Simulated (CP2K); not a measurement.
# CH5BO2S (SMILES CSB(O)O): GFN2-xTB

What is the energy difference between two shapes of CH5BO2S at GFN2-xTB? 

The results are computed with CP2K 2026.2.

1 further run of the same task is left out (set aside as unsound or not needed).

### 1 Starting point

CH5BO2S has 10 atoms, charge 0, and is taken as a singlet. As SMILES, `CSB(O)O`. The shape is that of a PBE0-D4/def2-TZVP optimisation. This is a higher conformer, about 11 kJ/mol above the lowest found by a separate search.

Bond lengths: C1–S2 1.807 Å, S2–B3 1.831 Å, B3–O4 1.359 Å, B3–O5 1.359 Å, C1–H6 1.091 Å, C1–H7 1.089 Å, C1–H8 1.091 Å, O4–H9 0.958 Å, O5–H10 0.958 Å. Some angles: C1–S2–B3 102.8°, S2–B3–O4 119.3°, S2–B3–O5 124.2°, O4–B3–O5 116.5°, S2–C1–H6 111.3°, S2–C1–H7 107.1°, S2–C1–H8 111.3°, B3–O4–H9 114.2°, B3–O5–H10 114.3°, H6–C1–H7 108.1°.

### 2 Energy and forces at GFN2-xTB

Input file molecule.xyz:

```xyz
10

C     -1.018600     0.296900     1.210300
S      0.349200    -0.819400     0.824900
B      0.827600    -0.304100    -0.865700
O      1.851600    -0.942800    -1.491500
O      0.220900     0.694400    -1.559500
H     -1.853300     0.154400     0.522300
H     -1.360500     0.049100     2.214300
H     -0.693500     1.338300     1.209500
H      2.255100    -1.640100    -0.972200
H     -0.495600     1.122000    -1.089400
```

Input file calc.inp:

```
&GLOBAL
   PROJECT_NAME calc
   RUN_TYPE ENERGY_FORCE
   PRINT_LEVEL MEDIUM
&END GLOBAL

&FORCE_EVAL
   METHOD QS
   &DFT
      CHARGE 0
      MULTIPLICITY 1
      &QS
         METHOD XTB
         EPS_DEFAULT 1.0E-10
         &XTB
            GFN_TYPE TBLITE
            &TBLITE
               METHOD GFN2
            &END TBLITE
            CHECK_ATOMIC_CHARGES F
         &END XTB
      &END QS
      &POISSON
         PERIODIC NONE
         POISSON_SOLVER ANALYTIC
      &END POISSON
      &SCF
         SCF_GUESS ATOMIC
         EPS_SCF 1.0E-06
         MAX_SCF 150
         ADDED_MOS 2
         &DIAGONALIZATION
            ALGORITHM STANDARD
         &END DIAGONALIZATION
         &MIXING
            METHOD DIRECT_P_MIXING
            ALPHA 0.4
         &END MIXING
      &END SCF
      &PRINT
         &MOMENTS
            PERIODIC F
            REFERENCE COM
            MAX_MOMENT 1
         &END MOMENTS
         &MO ON
            ENERGIES T
            OCCUPATION_NUMBERS T
            NDIGITS 6
            &EACH
               QS_SCF 0
            &END EACH
            ADD_LAST NUMERIC
         &END MO
         &HIRSHFELD OFF
         &END HIRSHFELD
      &END PRINT
   &END DFT
   &SUBSYS
      &CELL
         ABC [angstrom] 12.1 11 11.8
         PERIODIC NONE
      &END CELL
      &TOPOLOGY
         COORD_FILE_NAME molecule.xyz
         COORD_FILE_FORMAT XYZ
         &CENTER_COORDINATES
         &END CENTER_COORDINATES
      &END TOPOLOGY
   &END SUBSYS
   &PRINT
      &FORCES ON
      &END FORCES
   &END PRINT
&END FORCE_EVAL
```

On the command line:

```
OMP_NUM_THREADS=1 cp2k.psmp -i calc.inp > calc.out 2>&1
```

Log:

```text
CP2K| version string:                                       CP2K version 2026.2
[...]
 GLOBAL| Method name                                                        CP2K
[...]
 GLOBAL| Run type                                                   ENERGY_FORCE
[...]
                             - Atoms:                                         10
[...]
                             - Spherical basis functions:                     30
[...]
 Number of electrons:                                                         30
[...]
  *** SCF run converged in    14 steps ***
[...]
  Fermi energy:                                                -0.22423733416831
[...]
 TB_DIPOLE| Moment [Debye]         -1.17715645       0.50956853       1.10503150
 TB_DIPOLE| Derivative [a.u.]       0.00000000       0.00000000       0.00000000
[...]
 ENERGY| Total FORCE_EVAL ( QS ) energy [hartree]            -17.394929610750978
 FORCES| Atomic forces [hartree/bohr]
 FORCES|   Atom     x               y               z               |f|
 FORCES|      1 -9.53296205E-03  6.55491238E-03  4.70397545E-03   1.24888601E-02
 FORCES|      2  2.96807375E-03 -3.31872481E-03  6.96190412E-04   4.50644841E-03
 FORCES|      3  6.64630962E-03  3.61210493E-03 -1.73382992E-02   1.89165893E-02
 FORCES|      4 -7.53452037E-03  2.02247905E-03  9.19948852E-03   1.20619239E-02
 FORCES|      5  1.64386947E-03 -8.27039498E-03  1.13996487E-02   1.41793417E-02
 FORCES|      6  2.55787457E-03 -5.35521943E-04 -4.00278108E-04   2.64380949E-03
 FORCES|      7  1.48368603E-03 -6.96170896E-04 -1.31314095E-03   2.10007555E-03
 FORCES|      8  1.09162869E-03 -2.00802700E-03 -1.27855474E-03   2.61887912E-03
 FORCES|      9  1.29629778E-03  3.53578354E-04 -2.79598908E-03   3.10208970E-03
 FORCES|     10 -6.20257481E-04  2.28576491E-03 -2.87304101E-03   3.72341311E-03
 FORCES| Sum    -4.95480393E-17  1.50053581E-16 -6.11490025E-17
 FORCES| Total atomic force                                       1.69441098E-16
[...]
```

Run time: 0.28 s. Hardware: 1 thread of Arm Neoverse V1, shared host.

### 3 The distorted shape

Input file molecule.xyz:

```xyz
10

C     -0.986130     0.317435     1.102943
S      0.358864    -0.814885     0.832493
B      0.841327    -0.354534    -0.856058
O      1.871905    -1.028879    -1.444296
O      0.269662     0.694947    -1.487124
H     -1.825650     0.187239     0.497126
H     -1.306637    -0.039771     2.253225
H     -0.766717     1.373271     1.132363
H      2.326003    -1.646250    -1.041288
H     -0.440513     1.091656    -1.156113
```

Input file calc.inp:

```
&GLOBAL
    PROJECT calc
    RUN_TYPE ENERGY_FORCE
    PRINT_LEVEL MEDIUM
&END

&FORCE_EVAL
    METHOD QS
    &DFT
        &QS
            METHOD XTB
            EPS_DEFAULT 1.0E-10
            &XTB
                GFN_TYPE TBLITE
                &TBLITE
                    METHOD GFN2
                &END
                CHECK_ATOMIC_CHARGES F
            &END
        &END
        &POISSON
            PERIODIC NONE
            POISSON_SOLVER ANALYTIC
        &END
        &SCF
            SCF_GUESS ATOMIC
            EPS_SCF 1.0E-06
            MAX_SCF 150
            ADDED_MOS 2
            &DIAGONALIZATION
                ALGORITHM STANDARD
            &END
            &MIXING
                METHOD DIRECT_P_MIXING
                ALPHA 0.4
            &END
        &END
        &PRINT
            &MOMENTS
                PERIODIC F
                REFERENCE COM
                MAX_MOMENT 1
            &END
            &MO ON
                ENERGIES T
                OCCUPATION_NUMBERS T
                NDIGITS 6
                &EACH
                    QS_SCF 0
                &END
                ADD_LAST NUMERIC
            &END
            &HIRSHFELD OFF
            &END
        &END
    &END
    &SUBSYS
        &CELL
            ABC 12.2 11 11.7
            PERIODIC NONE
        &END
        &TOPOLOGY
            COORD_FILE_NAME molecule.xyz
            COORD_FILE_FORMAT XYZ
            &CENTER_COORDINATES
            &END
        &END
    &END
    &PRINT
        &FORCES ON
        &END
    &END
&END
```

On the command line:

```
OMP_NUM_THREADS=1 cp2k.psmp -i calc.inp > calc.out 2>&1
```

Log:

```text
CP2K| version string:                                       CP2K version 2026.2
[...]
 GLOBAL| Method name                                                        CP2K
[...]
 GLOBAL| Run type                                                   ENERGY_FORCE
[...]
                             - Atoms:                                         10
[...]
                             - Spherical basis functions:                     30
[...]
 Number of electrons:                                                         30
[...]
  *** SCF run converged in    14 steps ***
[...]
  Fermi energy:                                                -0.21928093398016
[...]
 TB_DIPOLE| Moment [Debye]         -1.12300729       0.51268416       0.60147483
 TB_DIPOLE| Derivative [a.u.]       0.00000000       0.00000000       0.00000000
[...]
 ENERGY| Total FORCE_EVAL ( QS ) energy [hartree]            -17.363205174655782
 FORCES| Atomic forces [hartree/bohr]
 FORCES|   Atom     x               y               z               |f|
 FORCES|      1 -1.27587898E-02 -9.79694077E-03  8.30472537E-02   8.45908571E-02
 FORCES|      2  7.17671421E-03 -6.65435140E-03 -1.49646274E-03   9.90075856E-03
 FORCES|      3  1.60125181E-02 -1.01641784E-03 -1.03938578E-02   1.91171682E-02
 FORCES|      4 -7.19779741E-02  9.53607227E-02 -5.73052451E-02   1.32508065E-01
 FORCES|      5  8.22138713E-02 -5.24847718E-02 -3.91900280E-02   1.05117221E-01
 FORCES|      6 -2.20280142E-02 -1.21645471E-02 -1.95115000E-02   3.18419259E-02
 FORCES|      7  8.89829740E-03  2.37130455E-02 -5.27842858E-02   5.85462984E-02
 FORCES|      8  1.13675044E-02  2.75867876E-03  2.95333206E-03   1.20645197E-02
 FORCES|      9  5.74770938E-02 -8.26420800E-02  5.73692324E-02   1.15864397E-01
 FORCES|     10 -7.63812212E-02  4.29266620E-02  3.73115613E-02   9.52309922E-02
 FORCES| Sum    -1.66533454E-16 -9.02056208E-17  6.93889390E-17
 FORCES| Total atomic force                                       2.01705900E-16
[...]
```

It took 0.28 s on 1 thread of Arm Neoverse V1, shared host.

### 4 Outcome

At GFN2-xTB:

| quantity | value |
| --- | --- |
| first shape: total energy | -17.39493 Eh |
| first shape: dipole moment (from atomic charges alone) | 1.69 D |
| first shape: HOMO energy | -10.27 eV |
| first shape: LUMO energy | -5.21 eV |
| first shape: HOMO–LUMO gap | 5.07 eV |
| first shape: largest force on an atom | 0.973 eV/Å |
| distorted shape: total energy | -17.36321 Eh |
| distorted shape: dipole moment (from atomic charges alone) | 1.37 D |
| distorted shape: HOMO energy | -10.22 eV |
| distorted shape: LUMO energy | -5.07 eV |
| distorted shape: HOMO–LUMO gap | 5.15 eV |
| distorted shape: largest force on an atom | 6.814 eV/Å |
| energy change with the atoms displaced | 0.863 eV |

With the atoms displaced the energy rises by 0.86 eV (83.3 kJ/mol). The first shape isn't relaxed at this level, so the change isn't measured from a minimum. The largest force (first shape) is 0.97 eV/Å: the shape isn't a stationary point for this species at this level. The dipole (first shape) comes from point charges on the atoms alone, without atomic dipoles, so it is partial. The dipole (distorted shape) comes from point charges on the atoms alone, without atomic dipoles, so it is partial.
